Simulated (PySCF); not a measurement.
# One shape, several levels: CH8ClPSi2 (SMILES P[SiH2]C[SiH2]Cl)

We compute a comparison of 6 runs (HF/3-21G, HF/def2-SVP, B3LYP/6-31G*, B3LYP/def2-SVP, PBE0/def2-SVP, PBE0/6-311G**) of CH8ClPSi2. Input form: a Python script.

The results are computed with PySCF 2.14.0.

## 1. The system as given

CH8ClPSi2 has 13 atoms, charge 0, and is taken as a singlet. As SMILES, `P[SiH2]C[SiH2]Cl`. The coordinates come from a GFN2-xTB relaxation. This is one conformer, not always the lowest.

Bond lengths: P1–Si2 2.243 Å, Si2–C3 1.906 Å, C3–Si4 1.895 Å, Si4–Cl5 2.014 Å, P1–H6 1.382 Å, P1–H7 1.384 Å, Si2–H8 1.468 Å, Si2–H9 1.467 Å, C3–H10 1.092 Å, C3–H11 1.091 Å, Si4–H12 1.460 Å, Si4–H13 1.462 Å. Some angles: P1–Si2–C3 105.8°, Si2–C3–Si4 115.8°, C3–Si4–Cl5 108.9°, P1–Si2–H8 107.1°, P1–Si2–H9 113.4°, C3–Si2–H8 110.5°, C3–Si2–H9 110.9°, Si2–P1–H6 95.2°, Si2–P1–H7 95.5°, Si2–C3–H10 108.7°.

## 2. Energy and gradient at HF/3-21G (run 1)

File calc.py:

```python
# P[SiH2]C[SiH2]Cl
from pyscf import gto, scf

mol = gto.M(
    atom=[
    ('P', (-0.489630, 2.014590, 1.991450)),
    ('Si', (-0.798140, 0.711800, 0.191810)),
    ('C', (0.611750, -0.570030, 0.232260)),
    ('Si', (0.574130, -1.882680, -1.134610)),
    ('Cl', (0.762220, -0.969380, -2.919340)),
    ('H', (-1.447480, 2.945660, 1.638990)),
    ('H', (0.530320, 2.767620, 1.437460)),
    ('H', (-2.098930, 0.051080, 0.355950)),
    ('H', (-0.795390, 1.454360, -1.073890)),
    ('H', (1.566040, -0.041170, 0.195110)),
    ('H', (0.587670, -1.072010, 1.200080)),
    ('H', (-0.697590, -2.599650, -1.127940)),
    ('H', (1.695020, -2.810190, -0.987330)),
],
    charge=0,
    max_memory=1860,
    basis='3-21g',
    verbose=4,
)

mf = scf.RHF(mol)
mf.conv_tol = 1e-10
mf.kernel()
if not mf.converged:
    mf = mf.newton().run(mf.mo_coeff, mf.mo_occ)

e_tot = mf.e_tot
print(f'total energy: {e_tot:.8f} hartree')
grad = mf.nuc_grad_method().kernel()
mf.analyze()
```

On the command line:

```bash
$ OMP_NUM_THREADS=1 python calc.py
```

Output:

```text
PySCF version 2.14.0

[... 83 lines left out ...]
One-electron Energy =                -2767.376225274205353
[... 9 lines left out ...]
MO #5   energy= -11.181759590915   occ= 2
[... 7 lines left out ...]
MO #13  energy= -5.33603074612082  occ= 2
[... 7 lines left out ...]
MO #21  energy= -4.22388366614618  occ= 2
[... 7 lines left out ...]
MO #29  energy= -0.543670437352739 occ= 2
[... 7 lines left out ...]
MO #37  energy= -0.368308413977419 occ= 2
[... 7 lines left out ...]
MO #45  energy= 0.260503155059494  occ= 0
[... 7 lines left out ...]
MO #53  energy= 0.492168472006795  occ= 0
[... 7 lines left out ...]
MO #61  energy= 0.793760195027914  occ= 0
[... 7 lines left out ...]
MO #69  energy= 1.2664696470132    occ= 0
[... 7 lines left out ...]
MO #77  energy= 2.00694890774419   occ= 0
[... 54 lines left out ...]
pop of  4 Cl 2px          1.99994
pop of  4 Cl 2py          1.99992
pop of  4 Cl 2pz          1.99988
pop of  4 Cl 3px          1.94908
pop of  4 Cl 3py          1.86698
pop of  4 Cl 3pz          1.65451
pop of  4 Cl 4px          0.00202
pop of  4 Cl 4py          0.00169
pop of  4 Cl 4pz          0.00127
pop of  5 H 1s            1.00375
pop of  5 H 2s            0.00535
pop of  6 H 1s            1.00370
pop of  6 H 2s            0.00532
pop of  7 H 1s            1.10479
pop of  7 H 2s            0.00173
pop of  8 H 1s            1.09764
pop of  8 H 2s            0.00207
pop of  9 H 1s            0.87044
pop of  9 H 2s            0.00846
pop of  10 H 1s           0.86617
pop of  10 H 2s           0.00844
pop of  11 H 1s           1.10797
pop of  11 H 2s           0.00242
pop of  12 H 1s           1.10404
pop of  12 H 2s           0.00219
 ** Mulliken atomic charges  **
charge of    0P =     -0.11452
charge of    1Si =      0.56494
charge of    2C =     -0.67716
charge of    3Si =      0.75022
charge of    4Cl =     -0.32900
charge of    5H =     -0.00909
charge of    6H =     -0.00903
charge of    7H =     -0.10652
charge of    8H =     -0.09970
charge of    9H =      0.12110
charge of   10H =      0.12539
charge of   11H =     -0.11039
charge of   12H =     -0.10623
Dipole moment(X, Y, Z, Debye): -0.02838, -0.69487,  1.28742
```

It took 16 s on 1 thread of Intel Xeon at 2.50GHz (Skylake/Cascade Lake), shared host; peak memory 0.15 GiB.

## 3. Energy and gradient at HF/def2-SVP (run 2)

File run.py:

```python
# P[SiH2]C[SiH2]Cl
import pyscf.grad
from pyscf import gto

mol = gto.M(
    atom=[
    ('P', (-0.489630, 2.014590, 1.991450)),
    ('Si', (-0.798140, 0.711800, 0.191810)),
    ('C', (0.611750, -0.570030, 0.232260)),
    ('Si', (0.574130, -1.882680, -1.134610)),
    ('Cl', (0.762220, -0.969380, -2.919340)),
    ('H', (-1.447480, 2.945660, 1.638990)),
    ('H', (0.530320, 2.767620, 1.437460)),
    ('H', (-2.098930, 0.051080, 0.355950)),
    ('H', (-0.795390, 1.454360, -1.073890)),
    ('H', (1.566040, -0.041170, 0.195110)),
    ('H', (0.587670, -1.072010, 1.200080)),
    ('H', (-0.697590, -2.599650, -1.127940)),
    ('H', (1.695020, -2.810190, -0.987330)),
],
    max_memory=1860,
    verbose=3,
    basis='def2-svp',
)

calc0 = mol.RHF()
calc0.conv_tol = 1e-10
calc0.kernel()
if not calc0.converged:
    calc0 = calc0.newton().run(calc0.mo_coeff, calc0.mo_occ)

e_tot = calc0.e_tot
print('Final energy', e_tot)
grad = calc0.Gradients().kernel()
dip = calc0.dip_moment()
pop, q = calc0.mulliken_pop()
```

On the command line:

```bash
$ OMP_NUM_THREADS=1 python run.py
```

Output:

```text
converged SCF energy = -1420.22913468214
Final energy -1420.2291346821446
[... 8 lines left out ...]
Dipole moment(X, Y, Z, Debye):  0.18547, -0.27128,  0.67120
[... 101 lines left out ...]
pop of  7 H 2pz           0.00075
pop of  8 H 1s            0.75137
pop of  8 H 2s            0.35059
pop of  8 H 2px           0.00058
pop of  8 H 2py           0.00308
pop of  8 H 2pz           0.00815
pop of  9 H 1s            0.73018
pop of  9 H 2s            0.14627
pop of  9 H 2px           0.01498
pop of  9 H 2py           0.00811
pop of  9 H 2pz           0.00446
pop of  10 H 1s           0.73112
pop of  10 H 2s           0.14522
pop of  10 H 2px          0.00453
pop of  10 H 2py          0.00768
pop of  10 H 2pz          0.01550
pop of  11 H 1s           0.76043
pop of  11 H 2s           0.36395
pop of  11 H 2px          0.00821
pop of  11 H 2py          0.00304
pop of  11 H 2pz          0.00049
pop of  12 H 1s           0.75847
pop of  12 H 2s           0.36315
pop of  12 H 2px          0.00644
pop of  12 H 2py          0.00465
pop of  12 H 2pz          0.00060
 ** Mulliken atomic charges  **
charge of    0P =     -0.08153
charge of    1Si =      0.62716
charge of    2C =     -0.69452
charge of    3Si =      0.86781
charge of    4Cl =     -0.34901
charge of    5H =     -0.02678
charge of    6H =     -0.02679
charge of    7H =     -0.12510
charge of    8H =     -0.11376
charge of    9H =      0.09601
charge of   10H =      0.09595
charge of   11H =     -0.13612
charge of   12H =     -0.13332
```

Run time: 63 s. Hardware: 1 thread of Intel Xeon at 2.50GHz (Skylake/Cascade Lake), shared host; peak memory 0.36 GiB.

Run 3 isn't shown in full; the table further down has it.

## 4. Energy and forces at B3LYP/def2-SVP (run 4)

File input.py:

```python
import pyscf.grad
from pyscf import gto, dft

system = gto.M(
    atom='''
P   -0.489630   2.014590   1.991450
Si  -0.798140   0.711800   0.191810
C    0.611750  -0.570030   0.232260
Si   0.574130  -1.882680  -1.134610
Cl   0.762220  -0.969380  -2.919340
H   -1.447480   2.945660   1.638990
H    0.530320   2.767620   1.437460
H   -2.098930   0.051080   0.355950
H   -0.795390   1.454360  -1.073890
H    1.566040  -0.041170   0.195110
H    0.587670  -1.072010   1.200080
H   -0.697590  -2.599650  -1.127940
H    1.695020  -2.810190  -0.987330
''',
    charge=0,
    verbose=4,
    basis='def2-svp',
    max_memory=1860,
)

myscf = dft.RKS(system, xc='b3lyp')
myscf.conv_tol = 1e-10
myscf.grids.level = 5
myscf.kernel()
if not myscf.converged:
    myscf = myscf.newton().run(myscf.mo_coeff, myscf.mo_occ)

e_tot = myscf.e_tot
print('E = %.10f Eh' % e_tot)
grad = myscf.Gradients().kernel()
dip = myscf.dip_moment()
pop, q = myscf.mulliken_pop()
```

On the command line:

```bash
$ OMP_NUM_THREADS=1 python input.py
```

Output:

```text
PySCF version 2.14.0

[... 81 lines left out ...]
converged SCF energy = -1423.12038120111
[... 13 lines left out ...]
Dipole moment(X, Y, Z, Debye):  0.25050, -0.09821,  0.61663
[... 101 lines left out ...]
pop of  7 H 2pz           0.00112
pop of  8 H 1s            0.75069
pop of  8 H 2s            0.30846
pop of  8 H 2px           0.00090
pop of  8 H 2py           0.00300
pop of  8 H 2pz           0.00713
pop of  9 H 1s            0.73030
pop of  9 H 2s            0.17567
pop of  9 H 2px           0.01231
pop of  9 H 2py           0.00812
pop of  9 H 2pz           0.00562
pop of  10 H 1s           0.73098
pop of  10 H 2s           0.17415
pop of  10 H 2px          0.00571
pop of  10 H 2py          0.00783
pop of  10 H 2pz          0.01274
pop of  11 H 1s           0.75857
pop of  11 H 2s           0.32000
pop of  11 H 2px          0.00711
pop of  11 H 2py          0.00295
pop of  11 H 2pz          0.00078
pop of  12 H 1s           0.75692
pop of  12 H 2s           0.31676
pop of  12 H 2px          0.00564
pop of  12 H 2py          0.00426
pop of  12 H 2pz          0.00087
 ** Mulliken atomic charges  **
charge of    0P =     -0.02698
charge of    1Si =      0.36346
charge of    2C =     -0.42678
charge of    3Si =      0.56380
charge of    4Cl =     -0.24510
charge of    5H =     -0.02122
charge of    6H =     -0.02111
charge of    7H =     -0.07860
charge of    8H =     -0.07018
charge of    9H =      0.06798
charge of   10H =      0.06859
charge of   11H =     -0.08941
charge of   12H =     -0.08445
```

It took 2.7 min on 1 thread of Intel Xeon at 2.50GHz (Skylake/Cascade Lake), shared host; peak memory 1.3 GiB.

Run 5 isn't shown in full; the table further down has it.

## 5. Energy and forces at PBE0/6-311G(d,p) (run 6)

File job.py:

```python
from pyscf import gto, dft

mol = gto.Mole()
mol.atom = '''
P       -0.489630       2.014590       1.991450
Si      -0.798140       0.711800       0.191810
C        0.611750      -0.570030       0.232260
Si       0.574130      -1.882680      -1.134610
Cl       0.762220      -0.969380      -2.919340
H       -1.447480       2.945660       1.638990
H        0.530320       2.767620       1.437460
H       -2.098930       0.051080       0.355950
H       -0.795390       1.454360      -1.073890
H        1.566040      -0.041170       0.195110
H        0.587670      -1.072010       1.200080
H       -0.697590      -2.599650      -1.127940
H        1.695020      -2.810190      -0.987330
'''
mol.charge = 0
mol.verbose = 4
mol.basis = '6-311g**'
mol.max_memory = 1860
mol.build()

mf = dft.RKS(mol)
mf.xc = 'pbe0'
mf.grids.level = 5
mf.conv_tol = 1e-10
mf.kernel()
if not mf.converged:
    mf = mf.newton().run(mf.mo_coeff, mf.mo_occ)

e_final = mf.e_tot
print(f'total energy: {e_final:.8f} hartree')
grad = mf.nuc_grad_method().kernel()
mf.analyze()
```

On the command line:

```bash
$ OMP_NUM_THREADS=1 python job.py
```

Output:

```text
PySCF version 2.14.0

[... 107 lines left out ...]
MO #5   energy= -10.2274983277212  occ= 2
[... 14 lines left out ...]
MO #20  energy= -3.67031497742318  occ= 2
[... 14 lines left out ...]
MO #35  energy= -0.329667641869413 occ= 2
[... 14 lines left out ...]
MO #50  energy= 0.138506045044849  occ= 0
[... 14 lines left out ...]
MO #65  energy= 0.36761089608068   occ= 0
[... 14 lines left out ...]
MO #80  energy= 0.687739326740883  occ= 0
[... 14 lines left out ...]
MO #95  energy= 0.957074572908575  occ= 0
[... 14 lines left out ...]
MO #110 energy= 1.44628620607687   occ= 0
[... 14 lines left out ...]
MO #125 energy= 1.93112812530319   occ= 0
[... 14 lines left out ...]
MO #140 energy= 2.56644744119511   occ= 0
[... 14 lines left out ...]
MO #155 energy= 11.4038271623192   occ= 0
[... 14 lines left out ...]
MO #170 energy= 215.825301868007   occ= 0
[... 147 lines left out ...]
pop of  8 H 2pz           0.00278
pop of  9 H 1s            0.84970
pop of  9 H 2s            0.00557
pop of  9 H 3s            0.00250
pop of  9 H 2px           0.00060
pop of  9 H 2py           0.00026
pop of  9 H 2pz           0.00009
pop of  10 H 1s           0.84577
pop of  10 H 2s           0.00535
pop of  10 H 3s           0.00246
pop of  10 H 2px          0.00011
pop of  10 H 2py          0.00027
pop of  10 H 2pz          0.00062
pop of  11 H 1s           1.08504
pop of  11 H 2s           0.00433
pop of  11 H 3s           0.00097
pop of  11 H 2px          0.00332
pop of  11 H 2py          0.00106
pop of  11 H 2pz          0.00014
pop of  12 H 1s           1.08225
pop of  12 H 2s           0.00451
pop of  12 H 3s           0.00093
pop of  12 H 2px          0.00259
pop of  12 H 2py          0.00164
pop of  12 H 2pz          0.00018
 ** Mulliken atomic charges  **
charge of    0P =     -0.13028
charge of    1Si =      0.46478
charge of    2C =     -0.67950
charge of    3Si =      0.65953
charge of    4Cl =     -0.28024
charge of    5H =      0.01852
charge of    6H =      0.01621
charge of    7H =     -0.08501
charge of    8H =     -0.08374
charge of    9H =      0.14127
charge of   10H =      0.14541
charge of   11H =     -0.09486
charge of   12H =     -0.09211
Dipole moment(X, Y, Z, Debye):  0.14750, -0.22404,  0.89166
```

Wall time 4.4 min (1 thread of Intel Xeon at 2.50GHz (Skylake/Cascade Lake), shared host); peak memory 2.2 GiB.

## 6. The series

| run | level | Cartesian functions | integration grid | energy (Eh) | dipole moment (D) | HOMO energy (eV) | LUMO energy (eV) | wall time |
| --- | --- | --- | --- | --- | --- | --- | --- | --- |
| 1 | HF/3-21G | no | – | -1413.418483 | 1.46 | -10.02 | 3.46 | 16 s |
| 2 | HF/def2-SVP | no | – | -1420.229135 | 0.75 | -9.98 | 3.84 | 63 s |
| 3 | B3LYP/6-31G* (Cartesian functions) | yes | 5 | -1423.512028 | 0.89 | -7.15 | 0.16 | 3.1 min |
| 4 | B3LYP/def2-SVP | no | 5 | -1423.120381 | 0.67 | -7.17 | 0.40 | 2.7 min |
| 5 | PBE0/def2-SVP | no | 5 | -1422.470951 | 0.65 | -7.44 | 0.51 | 3 min |
| 6 | PBE0/6-311G** | no | 5 | -1422.972802 | 0.93 | -7.53 | 0.03 | 4.4 min |

## 7. What came out

```
                       quantity           value
            run 6: total energy  -1422.97280 Eh
           run 6: dipole moment          0.93 D
             run 6: HOMO energy        -7.53 eV
             run 6: LUMO energy         0.03 eV
           run 6: HOMO–LUMO gap         7.56 eV
run 6: largest force on an atom      1.472 eV/Å
```

The dipole moment (its size) runs from 0.65 D (PBE0/def2-SVP) to 1.46 D (HF/3-21G). The two ends differ in method and basis. The HOMO–LUMO gap runs from 7.31 eV (B3LYP/6-31G*) to 13.82 eV (HF/def2-SVP). Totals of different functionals can't be ranked against each other. All runs together took 15 min, the longest 4.4 min.
